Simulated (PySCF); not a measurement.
# MnH₈O₄ (+3): ligand-field states

Wanted: ligand-field states for MnH₈O₄ (+3).

Programs: PySCF 2.14.0, with routines of our own; each step states its level. All values are computed. Atoms count from 0.

### 1 The starting structure

13 atoms, charge 3, states of the metal's open shell are computed; geometry from: model geometry, bond lengths from ionic radii.

### 2 Ligand-field states: state-averaged CASSCF

Job settings and geometry (Å):

```
{"job": {"kind": "lf", "basis": {"metal": "x2c-TZVPall", "ligand": "x2c-SVPall"}, "nevpt": true}, "charge": 3, "metal": "Mn", "open_shell": "d4"}
Mn     0.000000     0.000000     0.000000
O      1.088305     1.088305     1.088306
H      0.872274     1.968289     1.420282
H      1.968289     0.872274     1.420282
O     -1.088305    -1.088305     1.088306
H     -0.872274    -1.968289     1.420282
H     -1.968289    -0.872274     1.420282
O     -1.088305     1.088305    -1.088306
H     -1.968289     0.872274    -1.420282
H     -0.872274     1.968289    -1.420282
O      1.088305    -1.088305    -1.088306
H      1.968289    -0.872274    -1.420282
H      0.872274    -1.968289    -1.420282
```

With the program's defaults for keys left out, this is: state-averaged CASSCF of the metal d shell, SC-NEVPT2 on the averaged canonical orbitals, state-interaction spin-orbit coupling.

The run is started by

```bash
OMP_NUM_THREADS=1 python lf_run.py task.json out
```

This one command runs all jobs of the session in turn.

Output:

```text
basis functions 144, electrons 62, active (4e, 5o)
stage 1: DIIS on the effective Fock matrix, level shift 0.30
cycle   1  E = -1459.3599323960  dE = -1.459e+03  max|g| = 7.270e-01
cycle   2  E = -1458.2940613096  dE =  1.066e+00  max|g| = 1.368e+00
cycle   3  E = -1458.8415318528  dE = -5.475e-01  max|g| = 1.494e+00
cycle   4  E = -1459.9167352121  dE = -1.075e+00  max|g| = 3.990e-01
cycle   5  E = -1460.0661878769  dE = -1.495e-01  max|g| = 8.744e-02
cycle   6  E = -1460.0197401491  dE =  4.645e-02  max|g| = 2.779e-01
cycle   7  E = -1459.9330384672  dE =  8.670e-02  max|g| = 4.292e-01
cycle   8  E = -1459.7894274120  dE =  1.436e-01  max|g| = 6.288e-01
cycle   9  E = -1459.9407694072  dE = -1.513e-01  max|g| = 4.023e-01
cycle  10  E = -1460.0561935426  dE = -1.154e-01  max|g| = 1.560e-01
cycle  11  E = -1460.0668404224  dE = -1.065e-02  max|g| = 1.447e-01
cycle  12  E = -1460.0646665215  dE =  2.174e-03  max|g| = 1.542e-01
cycle  13  E = -1460.0397783972  dE =  2.489e-02  max|g| = 2.285e-01
cycle  14  E = -1459.9582493991  dE =  8.153e-02  max|g| = 3.920e-01
cycle  15  E = -1459.6581311893  dE =  3.001e-01  max|g| = 7.706e-01
stage 2: quasi-Newton rotations from the point of smallest gradient
cycle  17  E = -1460.0862265593  dE = -2.004e-02  max|g| = 7.161e-02
cycle  18  E = -1460.0899390221  dE = -3.712e-03  max|g| = 2.343e-02
cycle  19  E = -1460.0903706755  dE = -4.317e-04  max|g| = 2.418e-03
cycle  20  E = -1460.0903875003  dE = -1.682e-05  max|g| = 8.774e-04
cycle  21  E = -1460.0903890773  dE = -1.577e-06  max|g| = 2.764e-04
cycle  22  E = -1460.0903891614  dE = -8.413e-08  max|g| = 5.342e-05
cycle  23  E = -1460.0903891702  dE = -8.720e-09  max|g| = 1.150e-05
cycle  24  E = -1460.0903891705  dE = -3.824e-10  max|g| = 2.496e-06
converged average energy = -1460.0903891705

 mult deg   label        CASSCF/cm-1   NEVPT2/cm-1
   5   1   5B2                 0.0           0.0
   5   2   5E               1138.3        1832.9
   5   1   5A1              5956.6        6930.4
   3   2   3E              15662.8       12469.7
   5   1   5B1             10456.0       13153.8
   1   1   1A1             21273.6       16568.3
   3   1   3B2             19299.8       17306.2
   3   1   3A2             19358.0       18011.6
   3   1   3A2             20329.8       18090.3
   3   2   3E              20757.9       19719.7
   1   2   1E              25240.2       21523.4
   3   1   3B2             24283.0       22095.8
   3   1   3A2             24706.8       22425.1
   3   2   3E              23703.7       23093.3
   3   1   3A1             24384.0       23329.6
   3   2   3E              25358.0       23522.7
   3   1   3B1             25527.6       24906.4
   3   2   3E              27079.9       25573.2
   1   1   1B1             30154.1       26067.2
   1   1   1A2             29110.4       27565.0
   3   2   3E              28899.0       27592.6
   3   1   3B2             29510.3       27956.5
   1   1   1B2             30274.7       28314.7
   3   1   3A1             29752.8       28523.3
   1   1   1A1             32494.2       28885.2
   3   1   3B1             30560.7       29358.5
   1   1   1B2             33663.4       30623.1
   3   1   3B2             35050.5       30710.4
   1   2   1E              32006.4       31073.6
   3   2   3E              31815.6       31544.5
   1   2   1E              35307.5       32868.3
   3   1   3A1             34317.9       32947.2
   3   1   3A2             32295.7       32961.0
   3   1   3B1             33250.5       33578.8
   3   2   3E              35440.1       33848.0
   1   1   1A2             36876.9       34472.2
   1   1   1B1             36834.0       35885.6
   3   2   3E              38410.0       37181.0
   1   1   1B2             40670.0       37510.9
   1   1   1A1             38467.3       37725.0
   3   1   3A2             37493.3       37936.8
   1   2   1E              39866.3       38674.2
   3   1   3A1             41260.6       38677.9
   3   1   3B1             41777.3       39082.2
   1   1   1A1             40388.9       39203.1
   1   2   1E              41651.7       39755.5
   1   1   1B2             42428.9       39824.2
   1   2   1E              43670.1       41437.9
   1   1   1B1             41829.4       41777.9
   1   1   1A1             46503.0       43599.2
   1   1   1A1             47765.6       44382.3
   1   2   1E              51355.4       46669.3
   1   1   1B1             50761.4       47060.9
   1   1   1B1             49809.9       47601.1
   1   1   1A2             53401.8       49492.8
   1   2   1E              53451.0       49933.5
   1   1   1B2             54146.7       51278.0
   3   2   3E              58617.4       51818.7
   3   1   3B1             58705.2       52201.0
   3   2   3E              60132.1       53821.8

spin-orbit levels / cm-1
      0.00  x1  5B2 0.99
      0.26  x1  5B2 0.99
      5.52  x2  5B2 0.99
      7.40  x1  5B2 0.99
   1691.05  x2  5E 1.00
   1749.43  x1  5E 0.99
   1785.47  x1  5E 0.99
   1846.77  x2  5E 0.99
   1916.59  x1  5E 1.00
   1940.97  x1  5E 0.99
   2017.26  x2  5E 1.00
   6962.25  x1  5A1 1.00
   6962.26  x1  5A1 1.00
   6967.73  x2  5A1 0.99
   6969.54  x1  5A1 0.99
  12239.92  x1  3E 0.98
  12350.66  x1  3E 1.00
  12497.92  x2  3E 1.00
  12643.99  x1  3E 1.00
  12666.47  x1  3E 1.00
  13174.89  x1  5B1 1.00
  13175.31  x2  5B1 1.00
  13176.62  x2  5B1 1.00
  16546.36  x1  1A1 0.91 3A2 0.05
  17312.91  x2  3B2 0.99
  17339.81  x1  3B2 1.00
  18032.50  x2  3A2 0.99
  18075.06  x1  3A2 0.89 3A2 0.10
  18098.40  x2  3A2 0.98
  18184.28  x1  3A2 0.84 3A2 0.08 1A1 0.07
```

Wall time 22 s (1 thread of Arm Neoverse N1, shared host); peak memory 0.31 GiB.

In short:

| quantity | value |
| --- | --- |
| spin-orbit constant ζ | 332 cm⁻¹ |

Powder susceptibility:

| T (K) | χT (cm³ K/mol) | μ(eff) |
| --- | --- | --- |
| 2 | 2.350 | 4.33 |
| 5 | 2.674 | 4.62 |
| 10 | 2.781 | 4.72 |
| 20 | 2.812 | 4.74 |
| 30 | 2.820 | 4.75 |
| 50 | 2.825 | 4.75 |
| 75 | 2.830 | 4.76 |
| 100 | 2.835 | 4.76 |
| 150 | 2.843 | 4.77 |
| 200 | 2.852 | 4.78 |
| 250 | 2.860 | 4.78 |
| 300 | 2.868 | 4.79 |

### 3 Ligand-field states: state-averaged CASSCF (bond length × 0.92)

Job settings and geometry (Å):

```
{"job": {"kind": "lf", "basis": {"metal": "x2c-TZVPall", "ligand": "x2c-SVPall"}, "nevpt": true, "reuse": true}, "charge": 3, "metal": "Mn", "open_shell": "d4"}
Mn     0.000000     0.000000     0.000000
O      1.001241     1.001241     1.001241
H      0.785209     1.881225     1.333218
H      1.881225     0.785209     1.333218
O     -1.001241    -1.001241     1.001241
H     -0.785209    -1.881225     1.333218
H     -1.881225    -0.785209     1.333218
O     -1.001241     1.001241    -1.001241
H     -1.881225     0.785209    -1.333218
H     -0.785209     1.881225    -1.333218
O      1.001241    -1.001241    -1.001241
H      1.881225    -0.785209    -1.333218
H      0.785209    -1.881225    -1.333218
```

Method: state-averaged CASSCF of the metal d shell, SC-NEVPT2 on the averaged canonical orbitals, state-interaction spin-orbit coupling.

Output:

```text
basis functions 144, electrons 62, active (4e, 5o)
start from the orbitals of the previous structure
stage 1: DIIS on the effective Fock matrix, level shift 0.30
cycle   1  E = -1456.2385876093  dE = -1.456e+03  max|g| = 5.582e+00
cycle   2  E = -1459.7692374393  dE = -3.531e+00  max|g| = 6.349e-01
cycle   3  E = -1459.8971003781  dE = -1.279e-01  max|g| = 3.408e-01
cycle   4  E = -1459.9930257537  dE = -9.593e-02  max|g| = 8.264e-02
cycle   5  E = -1459.9983673521  dE = -5.342e-03  max|g| = 6.333e-02
cycle   6  E = -1460.0002333619  dE = -1.866e-03  max|g| = 3.652e-02
cycle   7  E = -1460.0009923873  dE = -7.590e-04  max|g| = 1.926e-02
cycle   8  E = -1460.0012438385  dE = -2.515e-04  max|g| = 7.085e-03
cycle   9  E = -1460.0012738157  dE = -2.998e-05  max|g| = 3.138e-03
cycle  10  E = -1460.0012793109  dE = -5.495e-06  max|g| = 2.035e-03
...
cycle  34  E = -1460.0012852954  dE =  8.892e-09  max|g| = 4.031e-04
cycle  35  E = -1460.0012853942  dE = -9.873e-08  max|g| = 3.484e-04
cycle  36  E = -1460.0012853591  dE =  3.505e-08  max|g| = 3.879e-04
cycle  37  E = -1460.0012853421  dE =  1.697e-08  max|g| = 4.147e-04
cycle  38  E = -1460.0012853181  dE =  2.408e-08  max|g| = 4.508e-04
cycle  39  E = -1460.0012852583  dE =  5.972e-08  max|g| = 4.713e-04
cycle  40  E = -1460.0012852260  dE =  3.232e-08  max|g| = 4.841e-04
stage 2: quasi-Newton rotations from the point of smallest gradient
cycle  42  E = -1460.0012855336  dE = -1.395e-07  max|g| = 1.248e-04
cycle  43  E = -1460.0012855515  dE = -1.787e-08  max|g| = 7.697e-05
cycle  44  E = -1460.0012855563  dE = -4.824e-09  max|g| = 9.918e-06
converged average energy = -1460.0012855563

 mult deg   label        CASSCF/cm-1   NEVPT2/cm-1
   5   1   5B2                 0.0           0.0
   5   2   5E               1899.0        2834.2
   3   2   3E              11391.2        7536.7
   1   1   1A1             14597.0        9441.8
   5   1   5A1              8792.9        9859.7
   3   1   3B2             16591.8       13784.9
   3   1   3A2             17418.9       14715.0
   1   2   1E              20557.6       16270.2
   3   1   3A2             18431.2       16959.9
   3   2   3E              19193.7       17818.4
   5   1   5B1             15483.0       18804.9
   3   1   3B2             23044.6       21078.9
   3   1   3A2             24223.1       21855.7
   3   1   3A1             23658.5       21974.9
   1   1   1B1             27157.8       22447.6
   3   2   3E              23717.7       22868.4
   3   2   3E              24987.3       23622.1
   3   1   3B1             25668.9       24741.5
   3   2   3E              27520.2       25693.9
   1   1   1A2             27022.5       25722.5
   1   1   1B2             28265.1       25818.8
   1   1   1A1             30474.0       26352.7
   1   1   1B2             31218.1       26493.8
   3   1   3B2             30136.2       27735.2
   3   2   3E              29834.4       28553.5
   1   2   1E              30916.5       29742.9
   3   1   3A1             31244.3       30463.0
   3   2   3E              33428.2       31125.9
   3   1   3B1             32554.1       31216.5
   3   1   3B2             34746.1       31360.1
   1   2   1E              35109.2       32303.3
   1   1   1A2             37181.9       34413.0
   3   1   3A1             36762.8       34936.0
   1   1   1B1             37649.7       36258.4
   3   1   3A2             35698.5       36698.1
   1   2   1E              39902.3       36747.3
   1   1   1B2             39825.3       36779.8
   3   1   3B1             36709.6       37643.2
   3   2   3E              38006.6       37852.6
   1   1   1A1             39979.6       39185.8
   1   1   1A1             42381.4       40216.9
   1   1   1B2             43388.9       40240.9
   1   2   1E              43087.7       40893.4
   3   2   3E              42334.1       42595.8
   3   1   3B1             44850.8       42604.4
   3   1   3A1             44526.5       42836.8
   3   1   3A2             42526.4       43121.0
   1   1   1B1             44731.3       44007.9
   1   2   1E              45157.9       44061.2
   1   1   1A1             47826.2       45378.0
   1   2   1E              51763.1       47619.4
   1   1   1B1             51032.6       47945.8
   1   1   1A1             50943.6       48449.4
   1   1   1B1             52452.5       50910.0
   1   1   1A2             54645.3       51106.3
   3   1   3B1             58287.2       52069.4
   3   2   3E              58435.6       52484.0
   1   2   1E              56126.8       53534.3
   3   2   3E              60398.2       54250.7
   3   1   3A2             61569.3       55137.0

spin-orbit levels / cm-1
      0.00  x1  5B2 1.00
      0.21  x1  5B2 1.00
      9.53  x2  5B2 1.00
     12.71  x1  5B2 1.00
   2711.02  x2  5E 1.00
   2750.65  x1  5E 0.99
   2780.55  x1  5E 0.99
   2831.77  x2  5E 0.99
   2898.70  x1  5E 0.99
   2914.55  x1  5E 0.99
   2992.72  x2  5E 1.00
   7272.91  x1  3E 0.93 1A1 0.06
   7441.23  x1  3E 0.99
   7581.29  x2  3E 0.99
   7713.55  x1  3E 0.99
   7732.72  x1  3E 0.99
   9583.99  x1  1A1 0.94 3E 0.06
   9876.78  x1  5A1 0.99
   9878.85  x2  5A1 0.99
   9885.72  x1  5A1 1.00
   9885.73  x1  5A1 1.00
  13787.02  x2  3B2 0.99
  13814.44  x1  3B2 1.00
  14717.41  x2  3A2 0.97
  14773.86  x1  3A2 0.99
  16284.47  x2  1E 0.90 3A2 0.04
  16956.78  x1  3A2 0.95 3E 0.05
  16988.53  x2  3A2 0.92 3E 0.05
  17752.36  x1  3E 0.99
  17759.40  x1  3E 1.00
```

It took 21 s on 1 thread of Arm Neoverse N1, shared host; peak memory 0.31 GiB.

Key values:

| quantity | value |
| --- | --- |
| spin-orbit constant ζ | 317 cm⁻¹ |

Powder susceptibility:

| T (K) | χT (cm³ K/mol) | μ(eff) |
| --- | --- | --- |
| 2 | 2.217 | 4.21 |
| 20 | 2.869 | 4.79 |
| 100 | 2.909 | 4.82 |
| 300 | 2.928 | 4.84 |

### 4 Ligand-field states: state-averaged CASSCF (bond length × 0.96)

Job settings and geometry (Å):

```
{"job": {"kind": "lf", "basis": {"metal": "x2c-TZVPall", "ligand": "x2c-SVPall"}, "nevpt": true, "reuse": true}, "charge": 3, "metal": "Mn", "open_shell": "d4"}
Mn     0.000000     0.000000     0.000000
O      1.044773     1.044773     1.044773
H      0.828742     1.924757     1.376750
H      1.924757     0.828742     1.376750
O     -1.044773    -1.044773     1.044773
H     -0.828742    -1.924757     1.376750
H     -1.924757    -0.828742     1.376750
O     -1.044773     1.044773    -1.044773
H     -1.924757     0.828742    -1.376750
H     -0.828742     1.924757    -1.376750
O      1.044773    -1.044773    -1.044773
H      1.924757    -0.828742    -1.376750
H      0.828742    -1.924757    -1.376750
```

With the program's defaults for keys left out, this is: state-averaged CASSCF of the metal d shell, SC-NEVPT2 on the averaged canonical orbitals, state-interaction spin-orbit coupling.

Output:

```text
basis functions 144, electrons 62, active (4e, 5o)
start from the orbitals of the previous structure
stage 1: DIIS on the effective Fock matrix, level shift 0.30
cycle   1  E = -1458.8542332107  dE = -1.459e+03  max|g| = 3.561e+00
cycle   2  E = -1460.0177535544  dE = -1.164e+00  max|g| = 3.067e-01
cycle   3  E = -1460.0554741956  dE = -3.772e-02  max|g| = 5.389e-02
cycle   4  E = -1460.0546108966  dE =  8.633e-04  max|g| = 6.515e-02
cycle   5  E = -1460.0557609071  dE = -1.150e-03  max|g| = 6.797e-02
cycle   6  E = -1460.0590567949  dE = -3.296e-03  max|g| = 2.281e-02
cycle   7  E = -1460.0591822179  dE = -1.254e-04  max|g| = 2.115e-02
cycle   8  E = -1460.0592076334  dE = -2.542e-05  max|g| = 2.136e-02
cycle   9  E = -1460.0592002781  dE =  7.355e-06  max|g| = 2.075e-02
cycle  10  E = -1460.0592047577  dE = -4.480e-06  max|g| = 2.078e-02
cycle  11  E = -1460.0591968856  dE =  7.872e-06  max|g| = 2.035e-02
cycle  12  E = -1460.0591697468  dE =  2.714e-05  max|g| = 2.174e-02
cycle  13  E = -1460.0590928322  dE =  7.691e-05  max|g| = 2.531e-02
cycle  14  E = -1460.0589621927  dE =  1.306e-04  max|g| = 2.939e-02
cycle  15  E = -1460.0587120254  dE =  2.502e-04  max|g| = 3.632e-02
cycle  16  E = -1460.0583004764  dE =  4.115e-04  max|g| = 4.527e-02
cycle  17  E = -1460.0575003024  dE =  8.002e-04  max|g| = 5.852e-02
stage 2: quasi-Newton rotations from the point of smallest gradient
cycle  19  E = -1460.0594405305  dE = -2.436e-04  max|g| = 8.767e-03
cycle  20  E = -1460.0595086126  dE = -6.808e-05  max|g| = 2.555e-03
cycle  21  E = -1460.0595126756  dE = -4.063e-06  max|g| = 5.980e-04
cycle  22  E = -1460.0595129594  dE = -2.838e-07  max|g| = 7.995e-05
cycle  23  E = -1460.0595129760  dE = -1.664e-08  max|g| = 2.459e-05
cycle  24  E = -1460.0595129770  dE = -1.037e-09  max|g| = 9.254e-06
converged average energy = -1460.0595129770

 mult deg   label        CASSCF/cm-1   NEVPT2/cm-1
   5   1   5B2                 0.0           0.0
   5   2   5E               1467.8        2266.5
   5   1   5A1              7211.1        8236.3
   3   2   3E              13777.1       10271.9
   1   1   1A1             18293.7       13362.2
   5   1   5B1             12687.0       15674.2
   3   1   3B2             18155.9       15782.1
   3   1   3A2             18544.2       16725.7
   3   1   3A2             19438.0       17386.2
   3   2   3E              20102.6       18903.9
   1   2   1E              23164.4       19183.8
   3   1   3B2             23702.6       21623.8
   3   1   3A2             24488.0       22181.7
   3   1   3A1             24150.3       22769.8
   3   2   3E              23736.3       23058.4
   3   2   3E              25154.2       23497.1
   1   1   1B1             28848.1       24480.5
   3   1   3B1             25644.0       24861.4
   3   2   3E              27282.5       25655.4
   1   1   1A2             28154.7       26705.7
   1   1   1B2             29395.8       27230.8
   1   1   1A1             31622.1       27783.2
   3   2   3E              29325.5       28045.3
   3   1   3B2             29907.5       28091.4
   1   1   1B2             32707.8       28849.1
   3   1   3A1             30351.3       29368.1
   3   1   3B1             31467.0       30212.7
   1   2   1E              31550.6       30537.0
   3   1   3B2             34794.6       30778.8
   3   2   3E              32795.3       31715.5
   1   2   1E              35241.9       32639.1
   3   1   3A1             35435.0       33876.1
   1   1   1A2             37050.7       34513.8
   3   1   3A2             33818.3       34652.8
   3   2   3E              36469.9       35180.3
   3   1   3B1             34751.3       35419.5
   1   1   1B1             37247.5       36118.6
   1   1   1B2             40282.1       37324.4
   1   2   1E              40157.2       37818.0
   1   1   1A1             39214.8       38580.5
   1   1   1A1             41339.9       39748.8
   3   2   3E              40034.8       39815.2
   1   1   1B2             42978.9       40022.4
   3   1   3A2             39782.4       40372.5
   3   1   3A1             42638.1       40474.7
   1   2   1E              42375.2       40589.5
   3   1   3B1             43117.0       40649.8
   1   2   1E              44190.0       42653.0
   1   1   1B1             43216.9       42979.9
   1   1   1A1             47356.3       44734.5
   1   1   1A1             48862.6       45739.3
   1   2   1E              51477.2       46916.1
   1   1   1B1             50444.2       47249.2
   1   1   1B1             51336.1       49144.1
   1   1   1A2             53925.2       50196.6
   1   2   1E              54486.9       51429.5
   3   2   3E              58395.8       51902.3
   3   1   3B1             58455.2       52038.6
   1   1   1B2             55705.8       53510.2
   3   2   3E              60200.6       53956.9

spin-orbit levels / cm-1
      0.00  x1  5B2 1.00
      0.20  x1  5B2 1.00
      7.14  x2  5B2 0.99
      9.54  x1  5B2 0.99
   2131.41  x2  5E 1.00
   2183.71  x1  5E 0.99
   2216.32  x1  5E 1.00
   2274.19  x2  5E 0.99
   2342.92  x1  5E 1.00
   2362.49  x1  5E 0.99
   2438.68  x2  5E 1.00
   8262.95  x1  5A1 1.00
   8262.97  x1  5A1 1.00
   8265.28  x2  5A1 1.00
   8266.05  x1  5A1 0.99
  10032.04  x1  3E 0.97
  10158.55  x1  3E 1.00
  10304.44  x2  3E 1.00
  10447.74  x1  3E 1.00
  10468.46  x1  3E 1.00
  13434.33  x1  1A1 0.96
  15630.75  x1  5B1 0.74 3B2 0.25
  15635.92  x2  5B1 0.73 3B2 0.27
  15690.24  x2  5B1 1.00
  15841.83  x2  3B2 0.72 5B1 0.27
  15874.19  x1  3B2 0.74 5B1 0.25
  16740.80  x2  3A2 0.99
  16777.13  x1  3A2 0.99
  17384.17  x2  3A2 0.98
  17420.26  x1  3A2 0.97
```

Run time: 16 s. Hardware: 1 thread of Arm Neoverse N1, shared host; peak memory 0.32 GiB.

From this job:

| quantity | value |
| --- | --- |
| spin-orbit constant ζ | 326 cm⁻¹ |

Powder susceptibility:

| T (K) | χT (cm³ K/mol) | μ(eff) |
| --- | --- | --- |
| 2 | 2.285 | 4.28 |
| 20 | 2.849 | 4.77 |
| 100 | 2.876 | 4.80 |
| 300 | 2.901 | 4.82 |

(Part 1 of 2 ends here.)
